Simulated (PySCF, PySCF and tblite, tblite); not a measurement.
# C₄H₇F₃O: conformers and averaged spectra, part 2 of 3

PySCF and tblite. Atoms count from 0.

## (10) Shieldings, conformer 2: PBE0/pcSseg-1

Job settings and geometry (Å):

```
{"job": {"xc": "PBE0", "basis": "pcSseg-1", "kind": "nmr", "pop": false}, "charge": 0, "multiplicity": 1}
C     -2.543684    -0.332516    -0.189230
O     -1.397797     0.435121    -0.388592
C     -0.318561     0.033692     0.396411
C      0.841604     0.959536     0.093622
C      2.087746     0.631175     0.866442
F      3.080911     1.470669     0.564190
F      2.520229    -0.610554     0.606892
F      1.887758     0.708610     2.188790
H     -2.375596    -1.399850    -0.434656
H     -3.329912     0.058460    -0.849780
H     -2.903292    -0.276520     0.857518
H     -0.568583     0.080057     1.476276
H     -0.032574    -1.015613     0.178004
H      0.562257     1.997614     0.325524
H      1.086005     0.912858    -0.977437
```

The program printed:

```text
coarse grid: 13032 points
cycle   1  E = -530.5579368771  dE =  1.152e+00  |g| = 9.797e-01  |ddm| = 3.212e+00
cycle   2  E = -530.3901433637  dE =  1.678e-01  |g| = 1.445e+00  |ddm| = 1.438e+00
cycle   3  E = -530.7197048874  dE = -3.296e-01  |g| = 7.320e-02  |ddm| = 9.231e-01
cycle   4  E = -530.7203920211  dE = -6.871e-04  |g| = 4.401e-02  |ddm| = 6.869e-02
cycle   5  E = -530.7207592505  dE = -3.672e-04  |g| = 8.242e-03  |ddm| = 3.216e-02
cycle   6  E = -530.7207680148  dE = -8.764e-06  |g| = 3.082e-03  |ddm| = 6.200e-03
final grid: 128456 points
cycle   7  E = -530.7982918767  dE = -4.338e-05  |g| = 1.260e-02  |ddm| = 2.280e-02
cycle   8  E = -530.7982629524  dE =  2.892e-05  |g| = 1.826e-02  |ddm| = 1.781e-02
cycle   9  E = -530.7983196026  dE = -5.665e-05  |g| = 1.063e-03  |ddm| = 1.133e-02
cycle  10  E = -530.7983198515  dE = -2.489e-07  |g| = 2.126e-04  |ddm| = 1.131e-03
cycle  11  E = -530.7983198613  dE = -9.752e-09  |g| = 6.286e-05  |ddm| = 2.107e-04
cycle  12  E = -530.7983198619  dE = -5.834e-10  |g| = 1.739e-05  |ddm| = 4.705e-05
converged SCF energy = -530.7983198619

GIAO shielding tensors (ppm)
atom      isotropic    diamagn.    paramagn.     s11        s22        s33       span
  0 C      124.857     243.117    -118.260     94.505     97.248    182.819     88.314
  1 O      317.154     396.694     -79.540    294.846    315.792    340.823     45.977
  2 C      117.119     247.244    -130.125     86.979     95.826    168.553     81.574
  3 C      146.961     249.399    -102.438    125.699    144.304    170.880     45.181
  4 C       53.574     245.654    -192.080     51.576     51.765     57.380      5.804
  5 F      251.675     469.179    -217.504    164.552    249.788    340.684    176.133
  6 F      261.799     475.731    -213.932    170.332    271.936    343.129    172.797
  7 F      261.915     473.847    -211.933    170.637    272.240    342.867    172.231
  8 H       28.097      28.838      -0.741     24.478     25.678     34.133      9.655
  9 H       27.518      27.512       0.005     23.576     24.953     34.024     10.448
 10 H       28.093      28.213      -0.119     24.463     25.699     34.118      9.655
 11 H       28.011      31.558      -3.547     23.870     28.713     31.450      7.579
 12 H       27.986      32.205      -4.219     23.819     28.666     31.472      7.653
 13 H       29.127      29.708      -0.581     25.286     29.208     32.887      7.601
 14 H       29.136      30.650      -1.513     25.282     29.249     32.878      7.595
```

Run time: 13 s. Hardware: 1 thread of Arm Neoverse V2, shared host; peak memory 0.97 GiB.

Key values: HOMO -7.77 eV, LUMO 1.41 eV; dipole 2.22 D.

## (11) Single-point energy, conformer 2: PBE0/def2-TZVP

Changed since step 10:

```diff
@@ -1,2 +1,2 @@
-{"job": {"xc": "PBE0", "basis": "pcSseg-1", "kind": "nmr", "pop": false}, "charge": 0, "multiplicity": 1}
+{"job": {"xc": "PBE0", "basis": "def2-TZVP", "kind": "sp"}, "charge": 0, "multiplicity": 1}
 C     -2.543684    -0.332516    -0.189230
```

The program printed:

```text
coarse grid: 13032 points
cycle   1  E = -530.8981190856  dE =  1.153e+00  |g| = 1.007e+00  |ddm| = 2.887e+00
cycle   2  E = -530.7017753248  dE =  1.963e-01  |g| = 1.526e+00  |ddm| = 1.645e+00
cycle   3  E = -531.0636942138  dE = -3.619e-01  |g| = 8.600e-02  |ddm| = 1.143e+00
cycle   4  E = -531.0645969182  dE = -9.027e-04  |g| = 5.427e-02  |ddm| = 8.940e-02
cycle   5  E = -531.0651189959  dE = -5.221e-04  |g| = 1.043e-02  |ddm| = 4.239e-02
cycle   6  E = -531.0651341714  dE = -1.518e-05  |g| = 3.317e-03  |ddm| = 8.354e-03
cycle   7  E = -531.0651363418  dE = -2.170e-06  |g| = 3.554e-04  |ddm| = 2.865e-03
final grid: 128456 points
cycle   8  E = -531.0676132533  dE = -1.074e-04  |g| = 1.077e-02  |ddm| = 5.588e-02
cycle   9  E = -531.0675958289  dE =  1.742e-05  |g| = 1.485e-02  |ddm| = 1.409e-02
cycle  10  E = -531.0676343563  dE = -3.853e-05  |g| = 1.416e-03  |ddm| = 9.038e-03
cycle  11  E = -531.0676347441  dE = -3.879e-07  |g| = 3.231e-04  |ddm| = 1.675e-03
cycle  12  E = -531.0676347661  dE = -2.196e-08  |g| = 1.002e-04  |ddm| = 3.704e-04
cycle  13  E = -531.0676347675  dE = -1.404e-09  |g| = 2.621e-05  |ddm| = 7.369e-05
cycle  14  E = -531.0676347676  dE = -1.035e-10  |g| = 6.574e-06  |ddm| = 1.895e-05
converged SCF energy = -531.0676347676
```

Run time: 16 s. Hardware: 1 thread of Arm Neoverse V2, shared host; peak memory 1.1 GiB.

Key values: HOMO -7.82 eV, LUMO 1.16 eV; dipole 2.19 D.

## (12) Shieldings, conformer 3: PBE0/pcSseg-1

Job settings and geometry (Å):

```
{"job": {"xc": "PBE0", "basis": "pcSseg-1", "kind": "nmr", "pop": false}, "charge": 0, "multiplicity": 1}
C     -2.391028     0.354549     0.435415
O     -1.001678     0.416090     0.516744
C     -0.357696    -0.390033    -0.418806
C      1.137789    -0.325716    -0.200550
C      1.614343    -0.979413     1.072983
F      1.169088    -2.240876     1.168541
F      1.220425    -0.333437     2.167773
F      2.952682    -1.029788     1.099966
H     -2.804104     1.031638     1.194901
H     -2.771537    -0.667373     0.629684
H     -2.763573     0.672990    -0.558951
H     -0.700238    -1.442621    -0.341406
H     -0.583073    -0.056132    -1.453277
H      1.473348     0.721738    -0.185388
H      1.652933    -0.833837    -1.028647
```

The program printed:

```text
coarse grid: 13032 points
cycle   1  E = -530.5599487171  dE =  1.154e+00  |g| = 9.741e-01  |ddm| = 3.219e+00
cycle   2  E = -530.4052833721  dE =  1.547e-01  |g| = 1.416e+00  |ddm| = 1.388e+00
cycle   3  E = -530.7202052013  dE = -3.149e-01  |g| = 7.299e-02  |ddm| = 8.767e-01
cycle   4  E = -530.7208963836  dE = -6.912e-04  |g| = 4.228e-02  |ddm| = 6.746e-02
cycle   5  E = -530.7212392966  dE = -3.429e-04  |g| = 8.245e-03  |ddm| = 3.124e-02
cycle   6  E = -530.7212481851  dE = -8.889e-06  |g| = 3.196e-03  |ddm| = 6.473e-03
cycle   7  E = -530.7212500697  dE = -1.885e-06  |g| = 2.638e-04  |ddm| = 2.370e-03
final grid: 128456 points
cycle   8  E = -530.7971899201  dE = -4.358e-05  |g| = 1.065e-02  |ddm| = 2.374e-02
cycle   9  E = -530.7971734434  dE =  1.648e-05  |g| = 1.469e-02  |ddm| = 1.438e-02
cycle  10  E = -530.7972113645  dE = -3.792e-05  |g| = 1.136e-03  |ddm| = 8.396e-03
cycle  11  E = -530.7972116372  dE = -2.727e-07  |g| = 1.982e-04  |ddm| = 1.132e-03
cycle  12  E = -530.7972116438  dE = -6.648e-09  |g| = 9.722e-05  |ddm| = 2.136e-04
cycle  13  E = -530.7972116451  dE = -1.266e-09  |g| = 1.858e-05  |ddm| = 5.976e-05
cycle  14  E = -530.7972116451  dE = -5.912e-11  |g| = 4.527e-06  |ddm| = 1.399e-05
converged SCF energy = -530.7972116451

GIAO shielding tensors (ppm)
atom      isotropic    diamagn.    paramagn.     s11        s22        s33       span
  0 C      125.039     242.710    -117.671     94.251     97.815    183.052     88.801
  1 O      312.409     398.528     -86.120    287.680    314.354    335.193     47.513
  2 C      117.151     246.594    -129.443     88.707     96.665    166.083     77.376
  3 C      147.191     249.824    -102.633    135.552    144.041    161.981     26.429
  4 C       53.161     243.964    -190.803     50.284     53.060     56.138      5.854
  5 F      266.601     474.277    -207.676    175.827    278.577    345.398    169.570
  6 F      253.924     475.189    -221.265    171.480    260.221    330.070    158.590
  7 F      251.568     469.767    -218.199    165.397    246.708    342.599    177.202
  8 H       27.544      27.921      -0.377     23.568     24.982     34.082     10.514
  9 H       28.137      28.370      -0.233     24.099     26.137     34.175     10.076
 10 H       28.243      28.329      -0.086     24.412     25.744     34.574     10.162
 11 H       27.900      31.281      -3.380     24.129     28.368     31.204      7.074
 12 H       28.084      31.170      -3.086     23.947     27.333     32.972      9.025
 13 H       29.045      30.359      -1.314     25.536     28.248     33.351      7.815
 14 H       29.610      29.417       0.193     25.209     28.876     34.744      9.535
```

Wall time 14 s (1 thread of Arm Neoverse V2, shared host); peak memory 0.97 GiB.

In short: HOMO -7.70 eV, LUMO 1.29 eV; dipole 3.06 D.

## (13) Single-point energy, conformer 3: PBE0/def2-TZVP

Changed since step 12:

```diff
@@ -1,2 +1,2 @@
-{"job": {"xc": "PBE0", "basis": "pcSseg-1", "kind": "nmr", "pop": false}, "charge": 0, "multiplicity": 1}
+{"job": {"xc": "PBE0", "basis": "def2-TZVP", "kind": "sp"}, "charge": 0, "multiplicity": 1}
 C     -2.391028     0.354549     0.435415
```

The program printed:

```text
coarse grid: 13032 points
cycle   1  E = -530.8995216183  dE =  1.156e+00  |g| = 1.002e+00  |ddm| = 2.904e+00
cycle   2  E = -530.7178702981  dE =  1.817e-01  |g| = 1.496e+00  |ddm| = 1.543e+00
cycle   3  E = -531.0638079352  dE = -3.459e-01  |g| = 8.431e-02  |ddm| = 1.034e+00
cycle   4  E = -531.0646643223  dE = -8.564e-04  |g| = 5.227e-02  |ddm| = 8.447e-02
cycle   5  E = -531.0651528996  dE = -4.886e-04  |g| = 1.051e-02  |ddm| = 3.954e-02
cycle   6  E = -531.0651685938  dE = -1.569e-05  |g| = 3.412e-03  |ddm| = 8.669e-03
cycle   7  E = -531.0651708665  dE = -2.273e-06  |g| = 3.395e-04  |ddm| = 2.895e-03
final grid: 128456 points
cycle   8  E = -531.0662436198  dE = -1.022e-04  |g| = 9.900e-03  |ddm| = 4.954e-02
cycle   9  E = -531.0662301874  dE =  1.343e-05  |g| = 1.337e-02  |ddm| = 1.293e-02
cycle  10  E = -531.0662616975  dE = -3.151e-05  |g| = 1.347e-03  |ddm| = 7.789e-03
cycle  11  E = -531.0662620377  dE = -3.403e-07  |g| = 3.164e-04  |ddm| = 1.534e-03
cycle  12  E = -531.0662620583  dE = -2.062e-08  |g| = 1.082e-04  |ddm| = 3.587e-04
cycle  13  E = -531.0662620600  dE = -1.622e-09  |g| = 2.569e-05  |ddm| = 7.864e-05
cycle  14  E = -531.0662620601  dE = -9.891e-11  |g| = 6.256e-06  |ddm| = 1.778e-05
converged SCF energy = -531.0662620601
```

Run time: 17 s. Hardware: 1 thread of Arm Neoverse V2, shared host; peak memory 1.1 GiB.

This run: HOMO -7.75 eV, LUMO 1.06 eV; dipole 2.95 D.

## (14) Shieldings, conformer 4: PBE0/pcSseg-1

Job settings and geometry (Å):

```
{"job": {"xc": "PBE0", "basis": "pcSseg-1", "kind": "nmr", "pop": false}, "charge": 0, "multiplicity": 1}
C      1.895926     0.560155    -0.478347
O      0.952907     0.999329     0.451407
C      0.236449    -0.009506     1.090167
C     -0.720142    -0.791868     0.195792
C     -1.743123     0.055199    -0.517815
F     -2.390725     0.866088     0.325911
F     -2.662674    -0.716942    -1.112729
F     -1.196581     0.817285    -1.469012
H      1.432919     0.133589    -1.387556
H      2.579903    -0.197497    -0.045162
H      2.492027     1.431886    -0.781149
H      0.919733    -0.736427     1.576426
H     -0.340717     0.483935     1.886570
H     -1.273535    -1.513878     0.814779
H     -0.186779    -1.373357    -0.571193
```

The program printed:

```text
coarse grid: 13032 points
cycle   1  E = -530.5566207528  dE =  1.146e+00  |g| = 9.742e-01  |ddm| = 3.219e+00
cycle   2  E = -530.4011954912  dE =  1.554e-01  |g| = 1.418e+00  |ddm| = 1.440e+00
cycle   3  E = -530.7169284397  dE = -3.157e-01  |g| = 7.948e-02  |ddm| = 9.180e-01
cycle   4  E = -530.7178193259  dE = -8.909e-04  |g| = 4.336e-02  |ddm| = 7.497e-02
cycle   5  E = -530.7181918442  dE = -3.725e-04  |g| = 8.760e-03  |ddm| = 3.412e-02
cycle   6  E = -530.7182024079  dE = -1.056e-05  |g| = 3.306e-03  |ddm| = 7.143e-03
cycle   7  E = -530.7182043363  dE = -1.928e-06  |g| = 3.066e-04  |ddm| = 2.420e-03
final grid: 128456 points
cycle   8  E = -530.7957498877  dE = -5.012e-05  |g| = 1.147e-02  |ddm| = 2.820e-02
cycle   9  E = -530.7957283502  dE =  2.154e-05  |g| = 1.619e-02  |ddm| = 1.627e-02
cycle  10  E = -530.7957746299  dE = -4.628e-05  |g| = 1.124e-03  |ddm| = 9.615e-03
cycle  11  E = -530.7957748979  dE = -2.680e-07  |g| = 2.526e-04  |ddm| = 1.245e-03
cycle  12  E = -530.7957749098  dE = -1.193e-08  |g| = 8.748e-05  |ddm| = 2.485e-04
cycle  13  E = -530.7957749108  dE = -9.895e-10  |g| = 2.520e-05  |ddm| = 5.871e-05
converged SCF energy = -530.7957749108

GIAO shielding tensors (ppm)
atom      isotropic    diamagn.    paramagn.     s11        s22        s33       span
  0 C      128.786     245.650    -116.864     93.022    111.560    181.777     88.755
  1 O      320.844     395.060     -74.216    284.663    321.892    355.978     71.315
  2 C      118.202     243.665    -125.463     88.155    100.636    165.814     77.659
  3 C      152.205     253.367    -101.162    130.266    147.566    178.782     48.515
  4 C       53.239     242.311    -189.072     50.373     52.663     56.681      6.308
  5 F      266.247     473.627    -207.380    175.191    281.627    341.923    166.731
  6 F      248.347     470.806    -222.459    162.042    241.400    341.599    179.556
  7 F      255.933     475.882    -219.949    168.426    259.710    339.661    171.235
  8 H       27.788      30.667      -2.878     23.315     27.262     32.787      9.472
  9 H       28.660      29.026      -0.366     24.951     26.165     34.864      9.912
 10 H       27.632      28.213      -0.581     23.890     24.984     34.021     10.131
 11 H       28.144      29.876      -1.732     22.991     27.986     33.456     10.465
 12 H       27.101      29.379      -2.277     22.719     26.839     31.745      9.025
 13 H       29.894      29.910      -0.016     25.495     28.964     35.222      9.727
 14 H       28.799      31.629      -2.830     25.648     28.789     31.960      6.312
```

Wall time 14 s (1 thread of Arm Neoverse V2, shared host); peak memory 1 GiB.

This run: HOMO -7.74 eV, LUMO 1.17 eV; dipole 3.00 D.

## (15) Single-point energy, conformer 4: PBE0/def2-TZVP

Changed since step 14:

```diff
@@ -1,2 +1,2 @@
-{"job": {"xc": "PBE0", "basis": "pcSseg-1", "kind": "nmr", "pop": false}, "charge": 0, "multiplicity": 1}
+{"job": {"xc": "PBE0", "basis": "def2-TZVP", "kind": "sp"}, "charge": 0, "multiplicity": 1}
 C      1.895926     0.560155    -0.478347
```

The program printed:

```text
coarse grid: 13032 points
cycle   1  E = -530.8946439990  dE =  1.148e+00  |g| = 1.003e+00  |ddm| = 2.902e+00
cycle   2  E = -530.7127170820  dE =  1.819e-01  |g| = 1.498e+00  |ddm| = 1.559e+00
cycle   3  E = -531.0592621393  dE = -3.465e-01  |g| = 8.917e-02  |ddm| = 1.047e+00
cycle   4  E = -531.0603095667  dE = -1.047e-03  |g| = 5.197e-02  |ddm| = 8.645e-02
cycle   5  E = -531.0608112521  dE = -5.017e-04  |g| = 1.083e-02  |ddm| = 3.941e-02
cycle   6  E = -531.0608282149  dE = -1.696e-05  |g| = 3.495e-03  |ddm| = 8.416e-03
cycle   7  E = -531.0608304687  dE = -2.254e-06  |g| = 3.983e-04  |ddm| = 3.065e-03
final grid: 128456 points
cycle   8  E = -531.0639946684  dE = -1.108e-04  |g| = 1.073e-02  |ddm| = 8.730e-02
cycle   9  E = -531.0639767102  dE =  1.796e-05  |g| = 1.487e-02  |ddm| = 1.626e-02
cycle  10  E = -531.0640159146  dE = -3.920e-05  |g| = 1.339e-03  |ddm| = 8.621e-03
cycle  11  E = -531.0640162447  dE = -3.301e-07  |g| = 3.698e-04  |ddm| = 1.618e-03
cycle  12  E = -531.0640162735  dE = -2.875e-08  |g| = 1.024e-04  |ddm| = 4.601e-04
cycle  13  E = -531.0640162749  dE = -1.455e-09  |g| = 3.347e-05  |ddm| = 8.992e-05
cycle  14  E = -531.0640162751  dE = -1.637e-10  |g| = 6.236e-06  |ddm| = 2.229e-05
converged SCF energy = -531.0640162751
```

Wall time 19 s (1 thread of Arm Neoverse V2, shared host); peak memory 1.1 GiB.

This run: HOMO -7.78 eV, LUMO 1.00 eV; dipole 2.92 D.

## (16) Couplings, conformer 1: B3LYP/pcJ-1+pcSseg-1

Job settings and geometry (Å):

```
{"job": {"xc": "B3LYP", "basis": {"default": "pcSseg-1", "H": "pcJ-1", "F": "pcJ-1"}, "nuclei": ["H", "F", "P", "Si", "B"], "kind": "j"}, "charge": 0, "multiplicity": 1}
C     -2.293426    -0.160552     0.303326
O     -1.495390    -0.224675    -0.839634
C     -0.244929     0.379615    -0.715269
C      0.735261    -0.456255     0.102451
C      2.124746     0.116030     0.111485
F      2.643465     0.173021    -1.121666
F      2.951174    -0.619017     0.860039
F      2.141666     1.362549     0.602921
H     -2.411062     0.879855     0.664178
H     -1.899676    -0.768967     1.139902
H     -3.285144    -0.551532     0.038717
H      0.151278     0.502574    -1.734516
H     -0.332206     1.390518    -0.269748
H      0.792838    -1.471861    -0.315776
H      0.416991    -0.543313     1.151680
```

The program printed:

```text
coarse grid: 13032 points
cycle   1  E = -531.1188785122  dE =  1.088e+00  |g| = 1.054e+00  |ddm| = 2.973e+00
cycle   2  E = -530.8628621525  dE =  2.560e-01  |g| = 1.676e+00  |ddm| = 1.720e+00
cycle   3  E = -531.3006964111  dE = -4.378e-01  |g| = 1.041e-01  |ddm| = 1.180e+00
cycle   4  E = -531.3021460898  dE = -1.450e-03  |g| = 6.326e-02  |ddm| = 1.045e-01
cycle   5  E = -531.3028910661  dE = -7.450e-04  |g| = 1.185e-02  |ddm| = 4.578e-02
cycle   6  E = -531.3029100467  dE = -1.898e-05  |g| = 4.323e-03  |ddm| = 9.090e-03
cycle   7  E = -531.3029135964  dE = -3.550e-06  |g| = 4.072e-04  |ddm| = 3.256e-03
final grid: 128456 points
cycle   8  E = -531.3795919916  dE = -1.421e-04  |g| = 8.124e-03  |ddm| = 2.354e-02
cycle   9  E = -531.3795803121  dE =  1.168e-05  |g| = 1.160e-02  |ddm| = 1.134e-02
cycle  10  E = -531.3796038370  dE = -2.352e-05  |g| = 9.354e-04  |ddm| = 6.691e-03
cycle  11  E = -531.3796039777  dE = -1.406e-07  |g| = 3.977e-04  |ddm| = 1.116e-03
cycle  12  E = -531.3796040099  dE = -3.222e-08  |g| = 8.698e-05  |ddm| = 3.694e-04
cycle  13  E = -531.3796040110  dE = -1.077e-09  |g| = 1.972e-05  |ddm| = 5.417e-05
cycle  14  E = -531.3796040110  dE = -6.753e-11  |g| = 2.924e-06  |ddm| = 1.457e-05
converged SCF energy = -531.3796040110

Indirect spin-spin couplings (Hz)
  i      j    bonds     total        FC       PSO       DSO        SD
  5 F    6 F    2     65.292    41.319   -24.953    -0.390    49.315
  5 F    7 F    2     54.944    40.799   -33.928    -0.311    48.384
  5 F    9 H    6      0.281     0.216     0.722    -0.696     0.038
  5 F   10 H    6      0.381     0.496     0.748    -0.855    -0.007
  5 F   11 H    4      0.625     0.794    -1.483     1.567    -0.253
  5 F   13 H    3      2.014     1.786     0.407     0.237    -0.417
  5 F   14 H    3     26.422    27.493     0.957    -2.025    -0.003
  6 F    7 F    2     67.721    40.982   -23.039    -0.380    50.159
  6 F    8 H    6      0.192     0.203     0.621    -0.623    -0.010
  6 F    9 H    6      0.669     0.623     0.241    -0.148    -0.047
  6 F   11 H    4     -1.526    -0.986     0.824    -1.279    -0.085
  6 F   12 H    4     -0.928    -0.431     0.816    -1.212    -0.101
  6 F   13 H    3      1.174     1.444    -0.022     0.197    -0.445
  6 F   14 H    3      3.024     3.379    -0.172     0.373    -0.554
  7 F   12 H    4      1.016     1.248    -1.532     1.517    -0.216
  7 F   13 H    3     27.498    28.588     0.974    -2.047    -0.017
  7 F   14 H    3      0.832     0.492     0.527     0.172    -0.359
  8 H    9 H    2     -8.845    -8.672     1.993    -2.166         -
  8 H   10 H    2    -13.261   -13.014     2.171    -2.419         -
  8 H   11 H    4     -0.471    -0.194     1.228    -1.505         -
  8 H   12 H    4      0.458     0.151    -1.679     1.986         -
  8 H   13 H    5     -0.239    -0.034     1.020    -1.225         -
  9 H   10 H    2    -12.742   -12.524     2.123    -2.341         -
  9 H   11 H    4     -0.979    -0.631     1.627    -1.975         -
  9 H   12 H    4      0.387     0.525     0.338    -0.477         -
 10 H   12 H    4     -0.633    -0.326     1.365    -1.672         -
 10 H   14 H    5     -0.291    -0.140     0.702    -0.852         -
 11 H   12 H    2    -13.556   -13.541     1.320    -1.336         -
 11 H   13 H    3      4.515     4.514    -0.043     0.043         -
 11 H   14 H    3     14.909    15.284     2.072    -2.447         -
 12 H   13 H    3     13.125    13.487     2.069    -2.431         -
 12 H   14 H    3      5.681     5.663    -0.198     0.216         -
 13 H   14 H    2    -14.789   -14.906     1.410    -1.293         -
```

Run time: 44 s. Hardware: 1 thread of Arm Neoverse V2, shared host; peak memory 0.99 GiB.

In short: HOMO -7.56 eV, LUMO 0.95 eV; dipole 2.11 D.

(Continued in part 3 of 3.)
